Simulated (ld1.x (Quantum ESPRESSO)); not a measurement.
# At: generating and testing a TM potential

Do these settings give a usable potential? It is generated, then checked for transferability, scattering, ghosts and hardness.

Program: ld1.x (Quantum ESPRESSO) 7.5. Reference atom: PBE, scalar-relativistic, spherical and spin-unpolarised. All values are calculated.

## 1. The atom and the settings

Typed settings, in words:

| Quantity | Value |
| --- | --- |
| element | astatine (At, Z = 85) |
| type | norm-conserving Troullier–Martins (Kleinman–Bylander form) |
| frozen core | [Xe] 4f14 |
| valence charge | 17 |
| reference configuration | 5d10 6s2 6p4 (charge +1) |
| partial waves | 6s (bound): rc 1.60 bohr; 5d (bound): rc 1.25 bohr; 6p (bound): rc 3.08 bohr |
| local potential | the p channel |
| core correction | a·sin(br)/r model core inside 0.90 bohr |

An earlier all-electron run gives the scale for the radii.

All-electron outer shells of the reference configuration (PBE, scalar-relativistic, ld1.x):

```json
{"shell": "5s", "level (eV)": "-195.53", "outermost node (bohr)": "0.43", "outermost maximum (bohr)": "0.74"}
{"shell": "5p", "level (eV)": "-125.83", "outermost node (bohr)": "0.46", "outermost maximum (bohr)": "0.82"}
{"shell": "5d", "level (eV)": "-48.58", "outermost node (bohr)": "0.49", "outermost maximum (bohr)": "0.97"}
{"shell": "6s", "level (eV)": "-27.87", "outermost node (bohr)": "0.93", "outermost maximum (bohr)": "1.70"}
{"shell": "6p", "level (eV)": "-14.47", "outermost node (bohr)": "1.07", "outermost maximum (bohr)": "2.13"}
```

## 2. Generation

File At.in:

```
 &input
   title='At', zed=85., rel=1, dft='PBE', iswitch=3,
   config='[Xe] 4f14 5d10 6s2 6p4',
   nld=3, rlderiv=3.35, eminld=-6.0, emaxld=5.0, deld=0.02
 /
 &inputp
   pseudotype=2, tm=.true., lloc=1,
   nlcc=.true., rcore=0.90,
   file_pseudopw='At.UPF', file_wfcaegen='ae.wfc', file_wfcncgen='nc.wfc', file_beta='beta', file_chi='chi'
 /
3
6S  1  0   2.00   0.00  1.60  1.60  0.0
5D  3  2  10.00   0.00  1.25  1.25  0.0
6P  2  1   4.00   0.00  3.08  3.08  0.0
 &test
   configts(1)='5d10 6s2 6p4'
 /
```

Started as:

```sh
$ ld1.x < At.in > At.out
```

The output, At.out (without the banner and most projector matrices):

```text
     Program LD1 v.7.5
     --------------------------- All-electron run ----------------------------

     At
     scalar relativistic calculation

     atomic number is 85.00
     dft =PBE   lsd =0 sic =0 latt =0  beta=0.20 tr2=1.0E-14
     Exchange-correlation= PBE
                           (   1   4   3   4   0   0   0)
     mesh =1285 r(mesh) = 100.21809 a.u. xmin = -7.00 dx = 0.01250
     1 Ry =  13.60569312 eV, c = 137.03599908

     n l     nl                  e(Ry)          e(Ha)          e(eV)
     1 0     1S 1( 2.00)     -7052.4819     -3526.2409    -95953.9039
     2 0     2S 1( 2.00)     -1279.0648      -639.5324    -17402.5629
     2 1     2P 1( 6.00)     -1087.5242      -543.7621    -14796.5211
     3 0     3S 1( 2.00)      -312.5785      -156.2893     -4252.8478
     3 1     3P 1( 6.00)      -258.2589      -129.1294     -3513.7908
     4 0     4S 1( 2.00)       -74.1300       -37.0650     -1008.5903
     4 1     4P 1( 6.00)       -56.3478       -28.1739      -766.6502
     3 2     3D 1(10.00)      -205.5032      -102.7516     -2796.0137
     5 0     5S 1( 2.00)       -14.3711        -7.1855      -195.5284
     5 1     5P 1( 6.00)        -9.2480        -4.6240      -125.8254
     4 2     4D 1(10.00)       -36.5818       -18.2909      -497.7201
     4 3     4F 1(14.00)       -14.9586        -7.4793      -203.5226
     5 2     5D 1(10.00)        -3.5708        -1.7854       -48.5837
     6 0     6S 1( 2.00)        -2.0482        -1.0241       -27.8668
     6 1     6P 1( 4.00)        -1.0633        -0.5317       -14.4672

     final scf error:  6.6E-15 reached in  26 iterations

     Etot =  -45735.090097 Ry,  -22867.545049 Ha, -622257.600817 eV

     Ekin =   52287.760831 Ry,   26143.880415 Ha,  711411.227950 eV
     Encl = -114582.342873 Ry,  -57291.171436 Ha,-1558972.194444 eV
     Eh   =   17381.207985 Ry,    8690.603992 Ha,  236483.381950 eV
     Exc  =    -821.716040 Ry,    -410.858020 Ha,  -11180.016274 eV

     normalization and overlap integrals

     s(1S/1S) =  1.000000  <r> =   0.0153  <r2> =    0.0003  r(max) =   0.0093
     s(2S/2S) =  1.000000  <r> =   0.0643  <r2> =    0.0049  r(max) =   0.0541
     s(2P/2P) =  1.000000  <r> =   0.0588  <r2> =    0.0042  r(max) =   0.0454
     s(3S/3S) =  1.000000  <r> =   0.1659  <r2> =    0.0315  r(max) =   0.1526
     s(3P/3P) =  1.000000  <r> =   0.1685  <r2> =    0.0329  r(max) =   0.1545
     s(4S/4S) =  1.000000  <r> =   0.3632  <r2> =    0.1488  r(max) =   0.3438
     s(4P/4P) =  1.000000  <r> =   0.3884  <r2> =    0.1713  r(max) =   0.3614
     s(3D/3D) =  1.000000  <r> =   0.1528  <r2> =    0.0273  r(max) =   0.1249
     s(5S/5S) =  1.000000  <r> =   0.7885  <r2> =    0.6955  r(max) =   0.7370
     s(5P/5P) =  1.000000  <r> =   0.8949  <r2> =    0.9008  r(max) =   0.8248
     s(4D/4D) =  1.000000  <r> =   0.4064  <r2> =    0.1903  r(max) =   0.3706
     s(4F/4F) =  1.000000  <r> =   0.4177  <r2> =    0.2071  r(max) =   0.3270
     s(5D/5D) =  1.000000  <r> =   1.1207  <r2> =    1.4413  r(max) =   0.9703
     s(6S/6S) =  1.000000  <r> =   1.9206  <r2> =    4.1427  r(max) =   1.7029
     s(6P/6P) =  1.000000  <r> =   2.4759  <r2> =    6.9490  r(max) =   2.1326

     ------------------------ End of All-electron run ------------------------

     --------------------- Generating NC pseudopotential ---------------------

      Generating local pot.: lloc=1, matching radius rcloc =   3.0800

      Computing core charge for nlcc:

       r > 0.90 : true rho core
       r < 0.90 : rho core = a sin(br)/r    a=  27.36  b=   2.80

      Integrated core pseudo-charge :  12.92

      Wfc   6S  rcut= 1.620  Using Troullier-Martins method

      Wfc   5D  rcut= 1.262  Using Troullier-Martins method

     ------------------- End of pseudopotential generation -------------------

     [... the all-electron block is printed once more ...]


     Computing logarithmic derivative in   3.36564

       Warning: n=3, l=2 expected 0 nodes, found 1
       Setting wfc to zero for this iteration
       (This warning will only be printed once per wavefunction)

     Computing logarithmic derivative in   3.36564
     Computing the partial wave expansion
     R is outside the sphere for l=    0 j= 0.00
       no projector for channel:   1
     R is outside the sphere for l=    2 j= 0.00

     ---------------------- Testing the pseudopotential ----------------------

     At
     scalar relativistic calculation

     atomic number is 85.00   valence charge is 17.00
     dft =PBE   lsd =0 sic =0 latt =0  beta=0.20 tr2=1.0E-14
     mesh =1285 r(mesh) = 100.21809 xmin = -7.00 dx = 0.01250

     n l     nl             e AE (Ry)        e PS (Ry)    De AE-PS (Ry)
     3 2     5D   1(10.00)       -3.57084       -3.57088        0.00004
     1 0     6S   1( 2.00)       -2.04817       -2.04818        0.00001
     2 1     6P   1( 4.00)       -1.06332       -1.06332        0.00000

     eps = 2.3E-15  iter = 17

     Etot =  -45735.090097 Ry,  -22867.545049 Ha, -622257.600817 eV
     Etotps =  -219.447688 Ry,    -109.723844 Ha,   -2985.737895 eV

     Ekin =      96.148487 Ry,      48.074244 Ha,    1308.166809 eV
     Encl =    -311.483171 Ry,    -155.741586 Ha,   -4237.944443 eV
     Ehrt =     151.742773 Ry,      75.871387 Ha,    2064.565608 eV
     Ecxc =     -52.943899 Ry,     -26.471949 Ha,    -720.338440 eV
     (Ecc =     -27.182229 Ry,     -13.591114 Ha,    -369.833061 eV)
     Epseu=    -102.911878 Ry,     -51.455939 Ha,   -1400.187429 eV

     ---------------------- End of pseudopotential test ----------------------
```

Wall time 1.8 s (1 thread of Neoverse-V1, shared host). (Generation and the later configuration tests together.)

Partial waves on a coarse radial grid (AE all-electron, PS pseudo):

| r (bohr) | 6s AE | 6s PS | 5d AE | 5d PS |
| --- | --- | --- | --- | --- |
| 0.154 | -0.1400 | 0.0356 | 0.1430 | 0.0187 |
| 0.308 | 0.2846 | 0.0745 | -0.5663 | 0.1349 |
| 0.462 | -0.1739 | 0.1205 | -0.1253 | 0.3798 |
| 0.616 | -0.4475 | 0.1781 | 0.5280 | 0.6921 |
| 0.770 | -0.3242 | 0.2531 | 0.9336 | 0.9533 |
| 0.924 | -0.0114 | 0.3512 | 1.0759 | 1.0731 |
| 1.078 | 0.3141 | 0.4750 | 1.0486 | 1.0481 |
| 1.232 | 0.5708 | 0.6150 | 0.9377 | 0.9377 |
| 1.386 | 0.7390 | 0.7439 | 0.7976 | 0.7976 |
| 1.540 | 0.8279 | 0.8279 | 0.6577 | 0.6577 |
| 1.694 | 0.8550 | 0.8550 | 0.5315 | 0.5315 |
| 1.848 | 0.8388 | 0.8388 | 0.4235 | 0.4235 |
| 2.002 | 0.7941 | 0.7941 | 0.3341 | 0.3341 |
| 2.156 | 0.7325 | 0.7325 | 0.2616 | 0.2616 |
| 2.310 | 0.6625 | 0.6625 | 0.2037 | 0.2037 |
| 2.464 | 0.5902 | 0.5902 | 0.1579 | 0.1579 |
| 2.618 | 0.5193 | 0.5193 | 0.1219 | 0.1219 |
| 2.772 | 0.4523 | 0.4523 | 0.0938 | 0.0938 |
| 2.926 | 0.3908 | 0.3908 | 0.0720 | 0.0720 |
| 3.080 | 0.3353 | 0.3353 | 0.0552 | 0.0552 |
| 3.234 | 0.2860 | 0.2860 | 0.0422 | 0.0422 |
| 3.388 | 0.2427 | 0.2427 | 0.0322 | 0.0322 |
| 3.542 | 0.2052 | 0.2052 | 0.0246 | 0.0246 |
| 3.696 | 0.1727 | 0.1727 | 0.0187 | 0.0187 |
| 3.850 | 0.1451 | 0.1451 | 0.0142 | 0.0142 |
| 4.004 | 0.1215 | 0.1215 | 0.0108 | 0.0108 |

(Continued in part 2 of 2.)
